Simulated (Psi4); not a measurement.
# InNH2Cl (SMILES [NH2][In][Cl]) at USCAN/def2-TZVPD (Coulomb fitting set, core potential, sweep point 1)

Aim: the vertical electron affinity of InNH2Cl at USCAN/def2-TZVPD (Coulomb fitting set, core potential, sweep point 1), from 2 runs. 

Program for the calculation: Psi4 1.11.

4 further runs of the same task are left out: 4 that didn't finish.

**1. The structure to begin with**

The species is InNH2Cl (5 atoms), meant as a doublet with charge 0. SMILES: `[NH2][In][Cl]`. The shape is that of a PBE0-D4/def2-TZVP optimisation. This is one conformer, not always the lowest.

Bond lengths: N1–In2 2.072 Å, In2–Cl3 2.369 Å, N1–H4 1.015 Å, N1–H5 1.017 Å. Angles: N1–In2–Cl3 113.1°, In2–N1–H4 113.0°, In2–N1–H5 110.3°, H4–N1–H5 107.4°.

**2. The energy at USCAN/def2-TZVPD (Coulomb fitting set, core potential, sweep point 1)**

Input file input.in:

```
memory 1600 mb

molecule mol {
  0 2
  N     -0.142600     0.808600    -0.493900
  In    -0.411600    -1.217800    -0.153300
  Cl     1.391500    -2.211500     1.018700
  H     -0.999700     1.283800    -0.756700
  H      0.212300     1.263200     0.343800
  units angstrom
  symmetry c1
}

set {
  basis def2-TZVPD
  reference uks
  puream true
  scf_type df
  dft_radial_points 99
  dft_spherical_points 590
  df_basis_scf def2-universal-jfit
  maxiter 150
}

e_tot, wfn = energy("scan", return_wfn=True)
```

Run with:

```
$ psi4 -n 1 input.in input.out
```

input.out:

```text
[...]
    !!!  WARNING: ECP capability is in beta. Please check occupations closely.  !!!
[...]
  Running in c1 symmetry.
[...]
  Nuclear repulsion =  154.716518533842446
[...]
  Multiplicity = 2
[...]
  Nalpha       = 24
  Nbeta        = 23
[...]
    Number of basis functions: 157
[...]
   @DF-UKS iter   1:  -705.77501151334138   -4.76133e-01   7.80469e-03 ADIIS/DIIS
[...]
   @DF-UKS iter  12:  -706.43854554480026   -1.05981e-07   7.78707e-07 DIIS
[...]
   @S^2 Observed:                7.585469729E-01
[...]
    Orbital Energies [Eh]
    ---------------------
    Alpha Occupied:
       1A   -101.184181     2A    -14.165441     3A     -9.331830
       4A     -7.074873     5A     -7.069810     6A     -7.069539
       7A     -4.639718     8A     -3.038625     9A     -3.034355
      10A     -3.032102    11A     -0.827354    12A     -0.763323
      13A     -0.722239    14A     -0.720789    15A     -0.720380
      16A     -0.713780    17A     -0.700821    18A     -0.453949
      19A     -0.404331    20A     -0.326914    21A     -0.283293
      22A     -0.279271    23A     -0.266254    24A     -0.213576
    Alpha Virtual:
      25A     -0.079834    26A     -0.016035    27A     -0.008500
[...]
  @DF-UKS Final Energy:  -706.43854554480026
   => Energetics <=
    Nuclear Repulsion Energy =            154.7165185338424465
    One-Electron Energy =               -1355.2478961967922260
    Two-Electron Energy =                 546.8435303904966531
    DFT Exchange-Correlation Energy =     -52.7506982723471438
    Empirical Dispersion Energy =           0.0000000000000000
    VV10 Nonlocal Energy =                  0.0000000000000000
    Total Energy =                       -706.4385455448002631
[...]
 Multipole Moments:
 ------------------------------------------------------------------------------------
     Multipole            Electronic (a.u.)      Nuclear  (a.u.)        Total (a.u.)
 ------------------------------------------------------------------------------------
 L = 1.  Multiply by 2.5417464519 to convert [e a0] to [Debye]
 Dipole X            :        -26.8997593           25.7573826           -1.1423768
 Dipole Y            :         -4.3893111            5.0215680            0.6322569
 Dipole Z            :        -13.9443788           13.6131492           -0.3312296
 Magnitude           :                                                    1.3470288
[...]
```

Run time: 48 s. Hardware: 1 thread of Intel Xeon 6975P-C (Granite Rapids), shared host; peak memory 1.1 GiB.

**3. The singlet anion at the same level**

Input file calc.dat:

```
memory 1600 MB

molecule mol {
  -1 1
  N     -0.142600     0.808600    -0.493900
  In    -0.411600    -1.217800    -0.153300
  Cl     1.391500    -2.211500     1.018700
  H     -0.999700     1.283800    -0.756700
  H      0.212300     1.263200     0.343800
  symmetry c1
}

set {
  basis                def2-TZVPD
  puream               true
  scf_type             df
  dft_radial_points    99
  dft_spherical_points 590
  df_basis_scf         def2-universal-jfit
}

energy_value, wavefunction = energy('scan', return_wfn=True)
```

Run with:

```
$ psi4 calc.dat calc.out -n 1
```

calc.out:

```text
[...]
    !!!  WARNING: ECP capability is in beta. Please check occupations closely.  !!!
[...]
  Running in c1 symmetry.
[...]
  Nuclear repulsion =  154.716518533842446
[...]
  Multiplicity = 1
[...]
  Nalpha       = 24
  Nbeta        = 24
[...]
    Number of basis functions: 157
[...]
   @DF-RKS iter   1:  -705.68110306785070   -3.82224e-01   8.53641e-03 DIIS/ADIIS
[...]
   @DF-RKS iter  11:  -706.51220834268781   -4.57093e-08   7.38144e-07 DIIS
[...]
    Orbital Energies [Eh]
    ---------------------
    Doubly Occupied:
       1A   -100.995365     2A    -13.945429     3A     -9.144416
       4A     -6.885097     5A     -6.883192     6A     -6.882553
       7A     -4.406509     8A     -2.805743     9A     -2.801829
      10A     -2.797522    11A     -0.612691    12A     -0.568267
      13A     -0.489664    14A     -0.487064    15A     -0.486301
      16A     -0.482420    17A     -0.476991    18A     -0.253503
      19A     -0.193264    20A     -0.126091    21A     -0.104175
      22A     -0.099464    23A     -0.061006    24A      0.011574
[...]
  @DF-RKS Final Energy:  -706.51220834268781
   => Energetics <=
    Nuclear Repulsion Energy =            154.7165185338424465
    One-Electron Energy =               -1365.0446032762231425
    Two-Electron Energy =                 556.7834563710084694
    DFT Exchange-Correlation Energy =     -52.9675799713155726
    Empirical Dispersion Energy =           0.0000000000000000
    VV10 Nonlocal Energy =                  0.0000000000000000
    Total Energy =                       -706.5122083426878135
[...]
 Multipole Moments:
 ------------------------------------------------------------------------------------
     Multipole            Electronic (a.u.)      Nuclear  (a.u.)        Total (a.u.)
 ------------------------------------------------------------------------------------
 L = 1.  Multiply by 2.5417464519 to convert [e a0] to [Debye]
 Dipole X            :        -26.2378541           25.7573826           -0.4804715
 Dipole Y            :         -4.6059339            5.0215680            0.4156341
 Dipole Z            :        -13.4694988           13.6131492            0.1436504
 Magnitude           :                                                    0.6513371
[...]
```

Run time: 29 s. Hardware: 1 thread of Intel Xeon 6975P-C (Granite Rapids), shared host; peak memory 1.1 GiB.

**4. What came out**

Level: USCAN/def2-TZVPD (Coulomb fitting set, core potential, sweep point 1).

| quantity | value |
| --- | --- |
| doublet InNH2Cl: total energy | -706.43855 Eh |
| doublet InNH2Cl: dipole moment | 3.42 D |
| doublet InNH2Cl: HOMO energy (highest over α and β) | -5.81 eV |
| doublet InNH2Cl: LUMO energy (lowest over α and β) | -4.32 eV |
| doublet InNH2Cl: ⟨S²⟩ | 0.759 |
| singlet anion: total energy | -706.51221 Eh |
| singlet anion: HOMO energy | 0.31 eV |
| singlet anion: LUMO energy | 2.93 eV |
| singlet anion: HOMO–LUMO gap (to an unbound level, set by the basis) | 2.61 eV |
| vertical electron affinity (to the singlet anion) | 2.004 eV |

**Reading.** At fixed nuclei the extra electron is bound by 2.00 eV (193 kJ/mol). The HOMO (singlet anion) lies at positive energy, 0.31 eV, as semi-local functionals often give for anions; only total energies tell whether the electron is bound.
